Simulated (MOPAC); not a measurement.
**One shape, several levels: C2H10Al2Te2 ((H2Al-mu-TeMe)2)**

Aim: a comparison of 3 runs (AM1, PM6, PM7) of C2H10Al2Te2 ((H2Al-mu-TeMe)2). 

The calculation is run with MOPAC 23.2.5.

### 1 The structure to begin with

C2H10Al2Te2 has 16 atoms, charge 0, and is taken as a singlet. The shape comes from GFN2-xTB, which is rough for such elements, and wasn't checked as a minimum.

Bond lengths: Al1–Te4 2.710 Å, Te4–C5 2.171 Å, Te4–Al6 2.710 Å, Al1–Te9 2.710 Å, Al6–Te9 2.710 Å, Te9–C10 2.170 Å, Al1–H2 1.555 Å, Al1–H3 1.563 Å, Al6–H7 1.564 Å, Al6–H8 1.555 Å, C5–H11 1.088 Å, C5–H12 1.082 Å, C5–H13 1.088 Å, C10–H14 1.088 Å, C10–H15 1.088 Å, C10–H16 1.082 Å. Some angles: Al1–Te4–C5 85.2°, Al1–Te4–Al6 77.7°, C5–Te4–Al6 85.0°, Te4–Al1–Te9 102.3°, Te4–Al6–Te9 102.3°, Al1–Te9–Al6 77.7°, Al1–Te9–C10 85.1°, Al6–Te9–C10 85.3°, H2–Al1–Te4 108.1°, H2–Al1–Te9 108.3°.

### 2 Energy and forces at AM1 (run 1)

Contents of calc.mop:

```
AM1 DISP GRADIENTS BONDS 1SCF AUX(PRECISION=6) THREADS=1
gradient of C2H10Al2Te2

Al -1.308860 1 1.607790 1 0.045520 1
H -2.636040 1 2.380280 1 -0.200870 1
H -0.087900 1 2.279980 1 0.753780 1
Te -1.896700 1 -0.656900 1 1.413810 1
C 0.176430 1 -0.591650 1 2.055050 1
Al -0.901120 1 -1.627870 1 -0.911930 1
H 0.487040 1 -2.274490 1 -0.595560 1
H -2.027010 1 -2.427290 1 -1.627620 1
Te -0.437600 1 0.635400 1 -2.329250 1
C 1.518330 1 0.607970 1 -1.390460 1
H 0.570730 1 0.414720 1 1.932270 1
H 0.232070 1 -0.869800 1 3.099080 1
H 0.767640 1 -1.290780 1 1.467520 1
H 1.539070 1 1.308490 1 -0.558290 1
H 1.741470 1 -0.394850 1 -1.032930 1
H 2.262460 1 0.899000 1 -2.120100 1
```

On the command line:

```console
mopac calc.mop
```

calc.out:

```text
MOPAC v23.2.5
AM1 CALCULATION RESULTS
[...]
           Empirical Formula: C2 H10 Al2 Te2  =    16 atoms
      MOLECULAR POINT GROUP   :   C2v
[...]
     SCF FIELD WAS ACHIEVED
[...]
                              SUM =        -59.50869 KCAL/MOL = FINAL HEAT OF FORMATION
          TOTAL ENERGY            =       -779.85004 EV
          ELECTRONIC ENERGY       =      -3136.37402 EV
          CORE-CORE REPULSION     =       2356.52398 EV
          COSMO AREA              =        197.82 SQUARE ANGSTROMS
          COSMO VOLUME            =        229.94 CUBIC ANGSTROMS
          GRADIENT NORM           =        163.12894          =       40.78224 PER ATOM
          IONIZATION POTENTIAL    =          8.310142 EV
          HOMO LUMO ENERGIES (EV) =         -8.310 -1.692
          NO. OF FILLED LEVELS    =         18
          MOLECULAR WEIGHT        =        343.2641         POINT GROUP:  C2v
[...]
              NET ATOMIC CHARGES AND DIPOLE CONTRIBUTIONS
  ATOM NO.   TYPE          CHARGE      No. of ELECS.   s-Pop       p-Pop
    1         Al          -0.485960        3.4860     1.13221     2.35375
    2          H           0.035686        0.9643     0.96431
    3          H           0.024946        0.9751     0.97505
    4         Te           0.481868        5.5181     1.91341     3.60472
    5          C          -0.367737        4.3677     1.25755     3.11019
    6         Al          -0.486713        3.4867     1.13222     2.35450
    7          H           0.024953        0.9750     0.97505
    8          H           0.035764        0.9642     0.96424
    9         Te           0.482093        5.5179     1.91331     3.60460
   10          C          -0.368186        4.3682     1.25746     3.11073
   11          H           0.107500        0.8925     0.89250
   12          H           0.096366        0.9036     0.90363
[...]
 DIPOLE           X         Y         Z       TOTAL
 POINT-CHG.    -0.446    -0.000    -0.177     0.480
 HYBRID         2.359     0.021     0.925     2.534
 SUM            1.912     0.020     0.748     2.053
[...]
 * JOB ENDED NORMALLY *
[...]
```

It took 0.04 s on 1 thread of Arm Neoverse N1, shared host.

### 3 Energy and forces at PM6 (run 2)

Contents of calc.mop:

```
PM6 1SCF BONDS GRADIENTS DISP AUX(PRECISION=6) THREADS=1
(H2Al-mu-TeMe)2, PM6

Al    -1.308860 1     1.607790 1     0.045520 1
H     -2.636040 1     2.380280 1    -0.200870 1
H     -0.087900 1     2.279980 1     0.753780 1
Te    -1.896700 1    -0.656900 1     1.413810 1
C      0.176430 1    -0.591650 1     2.055050 1
Al    -0.901120 1    -1.627870 1    -0.911930 1
H      0.487040 1    -2.274490 1    -0.595560 1
H     -2.027010 1    -2.427290 1    -1.627620 1
Te    -0.437600 1     0.635400 1    -2.329250 1
C      1.518330 1     0.607970 1    -1.390460 1
H      0.570730 1     0.414720 1     1.932270 1
H      0.232070 1    -0.869800 1     3.099080 1
H      0.767640 1    -1.290780 1     1.467520 1
H      1.539070 1     1.308490 1    -0.558290 1
H      1.741470 1    -0.394850 1    -1.032930 1
H      2.262460 1     0.899000 1    -2.120100 1
```

On the command line:

```console
mopac calc.mop
```

calc.out:

```text
MOPAC v23.2.5
PM6 CALCULATION RESULTS
[...]
           Empirical Formula: C2 H10 Al2 Te2  =    16 atoms
      MOLECULAR POINT GROUP   :   C2v
[...]
     SCF FIELD WAS ACHIEVED
[...]
                              SUM =        123.39048 KCAL/MOL = FINAL HEAT OF FORMATION
          TOTAL ENERGY            =      -1083.29074 EV
          ELECTRONIC ENERGY       =      -3573.71808 EV
          CORE-CORE REPULSION     =       2490.42734 EV
          COSMO AREA              =        197.82 SQUARE ANGSTROMS
          COSMO VOLUME            =        229.94 CUBIC ANGSTROMS
          GRADIENT NORM           =         96.44879          =       24.11220 PER ATOM
          IONIZATION POTENTIAL    =          9.156043 EV
          HOMO LUMO ENERGIES (EV) =         -9.156  0.062
          NO. OF FILLED LEVELS    =         18
          MOLECULAR WEIGHT        =        343.2641         POINT GROUP:  C2v
[...]
              NET ATOMIC CHARGES AND DIPOLE CONTRIBUTIONS
  ATOM NO.   TYPE          CHARGE      No. of ELECS.   s-Pop       p-Pop       d-Pop
    1         Al           0.188702        2.8113     0.94777     1.82000     0.04352
    2          H          -0.093698        1.0937     1.09370
    3          H          -0.104650        1.1047     1.10465
    4         Te           0.050403        5.9496     1.93398     4.01562
    5          C          -0.659640        4.6596     1.05736     3.60228
    6         Al           0.188558        2.8114     0.94769     1.82023     0.04353
    7          H          -0.104823        1.1048     1.10482
    8          H          -0.093747        1.0937     1.09375
    9         Te           0.050362        5.9496     1.93388     4.01576
   10          C          -0.660077        4.6601     1.05724     3.60284
   11          H           0.207496        0.7925     0.79250
   12          H           0.203825        0.7962     0.79618
[...]
 DIPOLE           X         Y         Z       TOTAL
 POINT-CHG.     1.011     0.013     0.393     1.085
 HYBRID         0.824     0.008     0.323     0.885
 SUM            1.835     0.021     0.716     1.970
[...]
 * JOB ENDED NORMALLY *
[...]
```

Wall time 0.06 s (1 thread of Arm Neoverse N1, shared host).

### 4 Energy and gradient at PM7 (run 3)

Contents of job.mop:

```
PM7 1SCF DISP GRADIENTS BONDS AUX(PRECISION=9) THREADS=1
(H2Al-mu-TeMe)2, PM7

Al -1.308860 1 1.607790 1 0.045520 1
H -2.636040 1 2.380280 1 -0.200870 1
H -0.087900 1 2.279980 1 0.753780 1
Te -1.896700 1 -0.656900 1 1.413810 1
C 0.176430 1 -0.591650 1 2.055050 1
Al -0.901120 1 -1.627870 1 -0.911930 1
H 0.487040 1 -2.274490 1 -0.595560 1
H -2.027010 1 -2.427290 1 -1.627620 1
Te -0.437600 1 0.635400 1 -2.329250 1
C 1.518330 1 0.607970 1 -1.390460 1
H 0.570730 1 0.414720 1 1.932270 1
H 0.232070 1 -0.869800 1 3.099080 1
H 0.767640 1 -1.290780 1 1.467520 1
H 1.539070 1 1.308490 1 -0.558290 1
H 1.741470 1 -0.394850 1 -1.032930 1
H 2.262460 1 0.899000 1 -2.120100 1
```

On the command line:

```console
mopac job.mop
```

job.out:

```text
MOPAC v23.2.5
PM7 CALCULATION RESULTS
[...]
           Empirical Formula: C2 H10 Al2 Te2  =    16 atoms
      MOLECULAR POINT GROUP   :   C2v
[...]
     SCF FIELD WAS ACHIEVED
[...]
                              SUM =        105.39942 KCAL/MOL = FINAL HEAT OF FORMATION
          TOTAL ENERGY            =      -1021.62187 EV
          ELECTRONIC ENERGY       =      -3681.25420 EV
          CORE-CORE REPULSION     =       2659.63233 EV
          COSMO AREA              =        197.82 SQUARE ANGSTROMS
          COSMO VOLUME            =        229.94 CUBIC ANGSTROMS
          GRADIENT NORM           =        372.62100          =       93.15525 PER ATOM
          IONIZATION POTENTIAL    =          9.186550 EV
          HOMO LUMO ENERGIES (EV) =         -9.187 -1.914
          NO. OF FILLED LEVELS    =         18
          MOLECULAR WEIGHT        =        343.2641         POINT GROUP:  C2v
[...]
              NET ATOMIC CHARGES AND DIPOLE CONTRIBUTIONS
  ATOM NO.   TYPE          CHARGE      No. of ELECS.   s-Pop       p-Pop       d-Pop
    1         Al          -1.076463        4.0765     0.91844     2.85435     0.30368
    2          H           0.134899        0.8651     0.86510
    3          H           0.125240        0.8748     0.87476
    4         Te           0.836514        5.1635     1.71306     3.45043
    5          C          -0.581593        4.5816     1.09699     3.48461
    6         Al          -1.077072        4.0771     0.91865     2.85488     0.30353
    7          H           0.125615        0.8744     0.87439
    8          H           0.135101        0.8649     0.86490
    9         Te           0.836073        5.1639     1.71287     3.45106
   10          C          -0.581633        4.5816     1.09698     3.48465
   11          H           0.195083        0.8049     0.80492
   12          H           0.171580        0.8284     0.82842
[...]
 DIPOLE           X         Y         Z       TOTAL
 POINT-CHG.     0.918     0.002     0.360     0.986
 HYBRID         1.270     0.020     0.495     1.364
 SUM            2.188     0.022     0.855     2.349
[...]
 * JOB ENDED NORMALLY *
[...]
```

It took 0.06 s on 1 thread of Arm Neoverse N1, shared host.

### 5 The series

| run | level | heat of formation (kcal/mol) | dipole moment (D) | HOMO energy (eV) | LUMO energy (eV) | wall time |
| --- | --- | --- | --- | --- | --- | --- |
| 1 | AM1 | -59.51 | 2.05 | -8.31 | -1.69 | 0.04 s |
| 2 | PM6 | 123.39 | 1.97 | -9.16 | 0.06 | 0.06 s |
| 3 | PM7 | 105.40 | 2.35 | -9.19 | -1.91 | 0.06 s |

### 6 Results

```
                                        quantity           value
                             run 3: total energy    -37.54391 Eh
                            run 3: dipole moment          2.35 D
                              run 3: HOMO energy        -9.19 eV
                              run 3: LUMO energy        -1.91 eV
                            run 3: HOMO–LUMO gap         7.27 eV
                        run 3: dispersion energy    -2.19 kJ/mol
run 3: heat of formation at this unrelaxed shape  105.4 kcal/mol
                 run 3: largest force on an atom      8.797 eV/Å
```

**Reading.** The dipole moment runs from 1.97 D (PM6) to 2.35 D (PM7). The HOMO–LUMO gap runs from 6.62 eV (AM1) to 9.22 eV (PM6). All runs together took 0.16 s, the longest 0.06 s.
